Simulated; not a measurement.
# TbCl: from a guess to a relaxed structure, part 2 of 2

Aim: relax a trial structure of TbCl and see where it ends.

DFT PBE, scalar-relativistic, plane waves, PAW; 4f electrons in the core of a trivalent norm-conserving potential. The steps go on from the part before.

**4. Relaxation on the finer mesh**

The end of the coarse run is made exact in the group found at a tolerance of 0.06 Å and reduced to its primitive cell.

Input file input.yaml:

```yaml
crystal:
  lattice:
    - [-1.9826322141, 1.9826322141, 2.7813822449]
    - [1.9826322141, -1.9826322141, 2.7813822449]
    - [1.9826322141, 1.9826322141, -2.7813822449]
  atoms:
    - { symbol: Tb, position: [0.5, 0.5, 0.0] }
    - { symbol: Cl, position: [0.0, 0.0, 0.0] }
basis:
  ecutwfc: 690
kpoints:
  mp_grid: { grid: [20, 20, 20] }
hamiltonian:
  xc: pbe
  pseudopotentials:
    kind: paw
    paw: { Tb: "pseudopotentials/pbe/nc/lanthanide_3plus/Tb.nc.paw" }
scf:
  occupations: { method: gaussian, width: 0.1 }
output:
  forces: true
  stress: true
  eigenvalues: true
  write_density: true
  write_potential: true
  elf: true
  volumetric_format: npy
relax:
  adjacent_minimum: "off"
  f_tol: 0.01
  max_steps: 80
  cell: { stress_tol: 0.05 }
```

Run with:

```sh
$ dft run input.yaml --threads 1 --pin off --max-ram 2560MiB --backend cpu --events-out ev --progress --plain --runs-dir out
```

Log, cut to the lines that bear on the results:

```text
Warning: RAYON_NUM_THREADS=1 ignored (pool sized by the plan → 1); use --threads N
Tb: read from a norm-conserving record beside PAW files; such a site has no one-centre terms, and under a hybrid no exact exchange with its core (scaled_semilocal), whatever hamiltonian.pseudopotentials.frozen_core_exchange says
[...]
Pseudopotentials: kind: paw
Pseudopotential: Tb, nc, valence charge 11, recommended cutoff 680.284656 eV (normal), <dir>
Pseudopotential: Cl, paw, valence charge 7, recommended cutoff 420 eV (normal), Cl.paw
Functional definition: PBE
[...]
Crystal: 2 atoms, lattice volume = 43.733 Å³
Basis set: ecut = 690 eV, 1811 PW (Γ), exchange–correlation on 72×72×72 points (8 copies of the dense FFT grid, shifted against one another)
Bands: 13, of which v1, the nominal top of the filled ones, is band 9 counted from 1 (8 counted from 0)
Symmetry: 16 space group operations
[...]
        0.000000      -0.023220       0.000000
        0.000000       0.000000      -0.018767
  P = ⅓ Tr σ = -0.0217 GPa (-0.217 kbar)
--- Band table (eV; the first three rows and the last of 641) ---
  k-point 0: bands = ["-34.2566", "-10.9161", "-10.9161", "-10.9161", "-6.5171", "6.2416", "6.2416", "6.2417", "11.4244", "12.2323", "12.2323", "12.2328", "13.1080", "13.1082", "19.2068", "24.6646", "24.6653"]
[...]
--- Relaxed structure (3 steps of the walk, 3 accepted, 1 SCFs on fresh bases) ---
  F+E_penalty+E_count = -2242.02362667 eV   max|allowed force component| = 7.889e-31 eV/Å   (the final SCF, on the basis selected at the relaxed cell)
  cell:  # Å, volume = 43.7178 Å³
    - [-1.9771319957211464, 1.9771319957211464, 2.7959375967122573]
    - [1.9771319957211464, -1.9771319957211464, 2.7959375967122573]
    - [1.9771319957211464, 1.9771319957211464, -2.7959375967122573]
  atoms:
    - { symbol: Tb, position: [0.49999999999999994, 0.49999999999999994, 2.9707497902479555e-35] }
    - { symbol: Cl, position: [-3.46218134511835e-35, -4.1499404954319836e-35, -6.877591503136334e-36] }
```

Run time: 7.8 min. Hardware: 1 thread of Intel Xeon at 2.50GHz (Skylake/Cascade Lake), shared host; peak memory 1.1 GiB.

The steps of the relaxation:

```csv
step,E - E(step 1) (eV/cell),largest force component (eV/Å),pressure (GPa),volume (Å³)
1,0.0000,0.0000,-0.03,43.73
2,-0.0005,0.0000,0.01,43.69
3,-0.0005,0.0000,-0.02,43.72
4,-0.0005,0.0000,-0.02,43.72
```

Step 1 is the start. Step 4 repeats the geometry before it on a plane-wave basis chosen anew for that cell, so its energy need not be comparable with the rows above.

Lengths and angles in the start's conventional setting:

|  | before | after | change |
| --- | --- | --- | --- |
| a (Å) | 3.965 | 3.954 | -0.3 % |
| b (Å) | 3.965 | 3.954 | -0.3 % |
| c (Å) | 5.563 | 5.592 | +0.5 % |
| volume (Å³/atom) | 21.87 | 21.86 | 0.0 % |
| shortest distance (Å) | 2.781 | 2.796 | +0.5 % |
| space group (0.01 Å) | I4/mmm | Fm-3m | changed |

Axes a, b and c in the maps are those of this run's conventional cell (a, b, c = 5.592, 5.592, 5.592 Å).

Density in a lattice plane of the grid's cell (edges 5.59 and 5.59 Å, at 0.000 of the third edge), which holds Tb and Cl.

Ten even steps from ' ' (-0.24 e/Å³) to '@' (2.61 e/Å³):
```
--++**++--......--##@@%%**%%@@##--......--++**++
****++--::......::==##@@@@@@##==::......::--++**
==----::..........::--==++==--::..........::----
::::..................::::::..................::
................................................
::::..................::::::..................::
++==--::..........::----==----::..........::--==
@@@@##==::......::--++******++--::......::==##@@
**%%@@##--......--++**++--++**++--......--##@@%%
::++@@%%--....::--++**--  --**++--::....--%%@@++
**%%@@##--......--++**++--++**++--......--##@@%%
@@@@##==::......::--++******++--::......::==##@@
++==--::..........::----==----::..........::--==
::::..................::::::..................::
................................................
::::..................::::::..................::
==----::..........::--==++==--::..........::----
****++--::......::==##@@@@@@##==::......::--++**
--++**++--......--##@@%%**%%@@##--......--++**++
  --**++--::....--%%@@++::++@@%%--....::--++**--
```
Columns run along the first of these edges and rows up along the second, over one cell in 24 and 20 even steps from the bottom left corner. Atoms in the plane (fractional): Tb at (0.00, 0.50), Tb at (0.50, 0.00), Cl at (0.00, 0.00), Cl at (0.50, 0.50).

ELF in the same plane.

Values, 12 rows by 12 columns:
```
0.73 0.84 0.73 0.10 0.43 0.85 0.66 0.85 0.43 0.10 0.73 0.84
0.80 0.73 0.43 0.12 0.15 0.43 0.55 0.43 0.15 0.12 0.43 0.73
0.09 0.10 0.12 0.13 0.12 0.10 0.09 0.10 0.12 0.13 0.12 0.10
0.55 0.43 0.15 0.12 0.43 0.73 0.80 0.73 0.43 0.12 0.15 0.43
0.66 0.85 0.43 0.10 0.73 0.84 0.73 0.84 0.73 0.10 0.43 0.85
0.00 0.66 0.56 0.09 0.79 0.74 0.19 0.74 0.79 0.09 0.56 0.66
0.66 0.85 0.43 0.10 0.73 0.84 0.73 0.84 0.73 0.10 0.43 0.85
0.55 0.43 0.15 0.12 0.43 0.73 0.80 0.73 0.43 0.12 0.15 0.43
0.09 0.10 0.12 0.13 0.12 0.10 0.09 0.10 0.12 0.13 0.12 0.10
0.80 0.73 0.43 0.12 0.15 0.43 0.55 0.43 0.15 0.12 0.43 0.73
0.73 0.84 0.73 0.10 0.43 0.85 0.66 0.85 0.43 0.10 0.73 0.84
0.19 0.74 0.79 0.09 0.56 0.66 0.00 0.66 0.56 0.09 0.79 0.74
```
Columns run along the first of these edges and rows up along the second, over one cell in 12 and 12 even steps from the bottom left corner. Atoms in the plane (fractional): Tb at (0.00, 0.50), Tb at (0.50, 0.00), Cl at (0.00, 0.00), Cl at (0.50, 0.50).

Both are smooth fields of the valence electrons: close to the nuclei they are not physical.

Outside the cores ELF peaks at 0.86 in the shell around Cl, 0.7 Å from Cl.

**5. Outcome**

This closing draws on all 2 parts. Changes of volume or cell count from the first structure of part 1.

| quantity | value |
| --- | --- |
| symmetry at the end (tolerance 0.05 Å) | space group Fm-3m (No. 225) |
| conventional cell | a = 5.592 Å, b = 5.592 Å, c = 5.592 Å, α = 90.00°, β = 90.00°, γ = 90.00° |
| volume | 21.86 Å³/atom |
| energy over the elements (uncorrected; H, N, O, F and Cl as molecules) | -1.06 eV/atom |
| gap on the mesh | none (metal) |

What this shows: The symmetry goes from space group I4/mmm (No. 139) to space group Fm-3m (No. 225), and the volume per atom shrinks by 18.8 % from the first guess. A negative formation energy is needed for stability but isn't enough; other structures and compounds were not set against it here. No finished test with a distortion of lower symmetry is shown, so the end may be a saddle point. Spin-orbit coupling is left out for Tb. The lanthanide's 4f electrons sit in the core of its potential, so it is trivalent by construction and shows no f bands or moments.

